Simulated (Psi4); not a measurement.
# CHF3O3S (triflic acid): B3LYP/6-31G(d) (spherical functions)

What is the vertical ionisation energy of CHF3O3S (triflic acid) at B3LYP/6-31G* (spherical functions)? 

The results are computed with Psi4 1.11.

1 further run of the same task is left out (set aside as unsound or not needed). Runs told in other sessions of the task aren't counted.

## 1. The system as given

The species is CHF3O3S (9 atoms), meant as a singlet with charge 0. As SMILES, `O=S(=O)(O)C(F)(F)F`. Geometry: relaxed at PBE0-D4/def2-TZVP. This is one conformer, not always the lowest.

Bond lengths: O1–S2 1.422 Å, S2–O3 1.414 Å, S2–O4 1.577 Å, S2–C5 1.848 Å, C5–F6 1.327 Å, C5–F7 1.320 Å, C5–F8 1.319 Å, O4–H9 0.968 Å. Some angles: O1–S2–O3 123.8°, O1–S2–O4 109.3°, O1–S2–C5 106.8°, O3–S2–O4 107.4°, O3–S2–C5 107.2°, O4–S2–C5 99.5°, S2–C5–F6 109.4°, S2–C5–F7 108.8°, S2–C5–F8 110.4°, F6–C5–F7 109.4°.

## 2. The energy at B3LYP/6-31G(d) (spherical functions)

The input, calc.dat:

```
memory 2200 mb

molecule mol {
  O      2.76446145    -1.09957494     1.86277863
  S      0.56408325    -1.47198327     0.36730607
  O      0.27302763    -3.47265521    -1.37944338
  O     -1.83821219    -1.47011244     2.13183784
  C      0.00591484     1.50560150    -1.37048608
  F     -0.14467743     3.40479515     0.26112236
  F      1.91690039     1.89751180    -2.92437008
  F     -2.11823181     1.36784046    -2.66884131
  H     -1.42328503    -0.66140414     3.72009595
  units bohr
  symmetry c1
  no_reorient
  no_com
}

set puream true
set e_convergence 1e-09
set d_convergence 1e-08
set scf_type pk
set dft_radial_points 99
set dft_spherical_points 590

result, w = energy("b3lyp/6-31G*", return_wfn=True)
print_variables()
```

On the command line:

```sh
$ psi4 -i calc.dat -o calc.out -n 1
```

calc.out:

```text
[...]
  Running in c1 symmetry.
[...]
  Nuclear repulsion =  572.265529845936271
[...]
  Multiplicity = 1
[...]
  Nalpha       = 37
  Nbeta        = 37
[...]
    Number of basis functions: 118
[...]
   @RKS iter   1:  -961.57159023458371    7.87260e-01   9.13412e-03 ADIIS/DIIS
[...]
   @RKS iter  14:  -961.98402444139117   -5.34328e-12   2.69119e-09 DIIS
[...]
    Orbital Energies [Eh]
    ---------------------
    Doubly Occupied:
       1A    -89.147782     2A    -24.766650     3A    -24.764833
       4A    -24.764329     5A    -19.240515     6A    -19.182921
       7A    -19.180310     8A    -10.475515     9A     -8.185650
      10A     -6.150937    11A     -6.148706    12A     -6.147587
      13A     -1.359698    14A     -1.268277    15A     -1.267647
      16A     -1.205287    17A     -1.093615    18A     -1.066291
      19A     -0.780246    20A     -0.701599    21A     -0.651583
      22A     -0.630967    23A     -0.628897    24A     -0.556528
      25A     -0.521529    26A     -0.500962    27A     -0.497123
      28A     -0.495331    29A     -0.471092    30A     -0.467165
      31A     -0.463626    32A     -0.440899    33A     -0.410526
      34A     -0.386328    35A     -0.366624    36A     -0.348974
[...]
  @RKS Final Energy:  -961.98402444139117
   => Energetics <=
    Nuclear Repulsion Energy =            572.2655298459362712
    One-Electron Energy =               -2466.9839264974962134
    Two-Electron Energy =                1004.5151335892921907
    DFT Exchange-Correlation Energy =     -71.7807613791233905
    Empirical Dispersion Energy =           0.0000000000000000
    VV10 Nonlocal Energy =                  0.0000000000000000
    Total Energy =                       -961.9840244413911705
[...]
 Multipole Moments:
 ------------------------------------------------------------------------------------
     Multipole            Electronic (a.u.)      Nuclear  (a.u.)        Total (a.u.)
 ------------------------------------------------------------------------------------
 L = 1.  Multiply by 2.5417464519 to convert [e a0] to [Debye]
 Dipole X            :        -14.6387607           14.1176715           -0.5210892
 Dipole Y            :          4.2512060           -3.4869415            0.7642645
 Dipole Z            :         26.3941341          -25.6933400            0.7007941
 Magnitude           :                                                    1.1604941
[...]
```

Run time: 21 s. Hardware: 1 thread of AMD EPYC 9R45 (Zen 5), shared host; peak memory 0.7 GiB.

## 3. The doublet cation: energy and forces at UB3LYP/6-31G(d) (spherical functions)

The input, chf3o3s.dat:

```
memory 2.2 GB

molecule system {
  1 2
  O      2.76446145    -1.09957494     1.86277863
  S      0.56408325    -1.47198327     0.36730607
  O      0.27302763    -3.47265521    -1.37944338
  O     -1.83821219    -1.47011244     2.13183784
  C      0.00591484     1.50560150    -1.37048608
  F     -0.14467743     3.40479515     0.26112236
  F      1.91690039     1.89751180    -2.92437008
  F     -2.11823181     1.36784046    -2.66884131
  H     -1.42328503    -0.66140414     3.72009595
  units au
  symmetry c1
  no_reorient
  no_com
}

set {
  basis 6-31G*
  reference uks
  puream true
  e_convergence 1e-09
  d_convergence 1e-08
  scf_type pk
  dft_radial_points 99
  dft_spherical_points 590
  maxiter 100
}

e, wfn = gradient('b3lyp', return_wfn=True)
oeprop(wfn, 'LOWDIN_CHARGES', 'DIPOLE', 'QUADRUPOLE', title='B3LYP')
```

On the command line:

```sh
$ psi4 -n 1 chf3o3s.dat chf3o3s.out
```

chf3o3s.out, shortened:

```text
[...]
  Running in c1 symmetry.
[...]
  Nuclear repulsion =  572.265529845936271
[...]
  Multiplicity = 2
[...]
  Nalpha       = 37
  Nbeta        = 36
[...]
    Number of basis functions: 118
[...]
   @UKS iter   1:  -961.11573341115536    1.24312e+00   8.91886e-03 ADIIS/DIIS
[...]
   @UKS iter  29:  -961.54285551391763   -5.11591e-12   5.78831e-09 DIIS
[...]
   @S^2 Observed:                7.573993018E-01
[...]
  @UKS Final Energy:  -961.54285551391763
   => Energetics <=
    Nuclear Repulsion Energy =            572.2655298459362712
    One-Electron Energy =               -2448.3204962395743678
    Two-Electron Energy =                 985.9110328934224299
    DFT Exchange-Correlation Energy =     -71.3989220137019771
    Empirical Dispersion Energy =           0.0000000000000000
    VV10 Nonlocal Energy =                  0.0000000000000000
    Total Energy =                       -961.5428555139176297
  UHF NO Occupations:
  HONO-2 :   35  A 1.9987547
  HONO-1 :   36  A 1.9980706
[...]
  -Total Gradient:
     Atom            X                  Y                   Z
    ------   -----------------  -----------------  -----------------
       1       -0.051163262924    -0.014858780826    -0.029051561507
       2        0.033188944561     0.014136046429    -0.041719263754
       3        0.003893388404     0.041856260995     0.054286436670
       4        0.005176425370    -0.001847380859     0.006190150260
       5        0.012795318910    -0.086170796320     0.062303509879
       6       -0.003570785571     0.022256001580    -0.008731037053
       7       -0.000679006371     0.014857983053    -0.010134252448
       8       -0.004657671244     0.014721017159    -0.011845073600
       9        0.005039859881    -0.004996449575    -0.021312421744
[...]
 Multipole Moments:
 ------------------------------------------------------------------------------------
[...]
```

Wall time 72 s (1 thread of AMD EPYC 9R45 (Zen 5), shared host); peak memory 0.71 GiB.

## 4. What came out

At B3LYP/6-31G* (spherical functions):

| quantity | value |
| --- | --- |
| singlet CHF3O3S: total energy | -961.98402 Eh |
| singlet CHF3O3S: dipole moment | 2.95 D |
| singlet CHF3O3S: HOMO energy | -9.39 eV |
| singlet CHF3O3S: LUMO energy | 0.47 eV |
| singlet CHF3O3S: HOMO–LUMO gap | 9.86 eV |
| doublet cation: total energy | -961.54286 Eh |
| doublet cation: HOMO energy (highest over α and β) | -16.60 eV |
| doublet cation: LUMO energy (lowest over α and β) | -14.59 eV |
| doublet cation: ⟨S²⟩ | 0.757 |
| doublet cation: largest force on an atom | 5.507 eV/Å |
| vertical ionisation energy (to the doublet cation) | 12.005 eV |

**Reading.** Removing an electron at fixed nuclei costs 12.00 eV (1158 kJ/mol). −ε(HOMO) before ionisation, 9.39 eV, is 2.62 eV below this ionisation energy.
